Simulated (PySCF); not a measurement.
# AtF−: from the state search to spectroscopic constants

One table from this session's results is given with a row withheld; the runs are named, their logs left out.

Program: PySCF 2.14.0. Level of theory: At def2-SVPD with ECP60, F def2-SVPD, scalar-relativistic core potentials. These are calculated values, not measurements.

1 further run of the same task is left out (set aside as unsound or not needed).

Set-up of the first run:

Settings of the job:

```yaml
atoms: At, F
charge: -1
basis: At def2-SVPD with ECP60, F def2-SVPD
Hamiltonian: scalar-relativistic core potentials
basis_functions: 58
electrons_treated: 35
masses_in_u: 209.9871, 18.9984
levels: PBE0, PBE, r²SCAN, r²SCANh, PBEsol, M06-2X, HF, MP2, SCS-MP2
grid: 80 radial by 434 angular points
occupations: held fixed by the projection of orbital angular momentum
dissociation_limit: At + F−, each in its ground configuration
starting_distance_in_angstrom: 2.140
values_of_2S_to_try: 1, 3
```

Command:

```sh
$ OMP_NUM_THREADS=1 python dia.py task.json out
```

Among the steps run: The job; PBE0 along the bond; PBE; r²SCAN (meta-GGA); r²SCANh (hybrid meta-GGA); PBEsol (GGA); M06-2X; UHF (mean field).

One table of the session follows, with a row left open; its other results are not shown here.

It belongs to the step «The curves together». Energy (eV) from each level's lowest point:

| R (Å) | UHF | UHF-MP2 | UHF-SCS-MP2 | PBE | PBEsol |
| --- | --- | --- | --- | --- | --- |
| 2.096 | 0.465 | 0.474 | 0.486 | 0.546 | 0.461 |
| 2.193 | 0.191 | 0.195 | 0.204 | 0.254 | 0.196 |
| 2.291 | 0.050 | 0.052 | 0.057 | 0.092 | 0.058 |
| 2.364 | 0.006 | 0.007 | 0.009 | 0.029 | 0.012 |
| 2.437 | 0.000 | 0.000 | 0.000 | 0.001 | 0.000 |
| 2.510 | 0.020 | 0.022 | 0.019 | 0.000 | 0.013 |
| 2.608 | 0.076 | 0.083 | 0.075 | 0.025 | 0.055 |
| 2.729 | 0.169 | 0.193 | 0.177 | 0.084 | 0.132 |
| 2.876 | ? | ? | ? | ? | ? |
| 3.071 | 0.452 | 0.562 | 0.521 | 0.292 | 0.378 |

Estimate the missing values for R (Å) = 2.876.

Worked estimate for «UHF». A straight line through the neighbours (2.729, 0.169) and (3.071, 0.452) gives 0.169 + (0.452 − 0.169) × (2.876 − 2.729) / (3.071 − 2.729) = 0.291; a parabola fitted to 3 rows on both sides gives 0.287.

As computed: UHF: 0.294; UHF-MP2: 0.351; UHF-SCS-MP2: 0.323; PBE: 0.171; PBEsol: 0.239. In «UHF» the line misses by -0.003 and the parabola by -0.007.
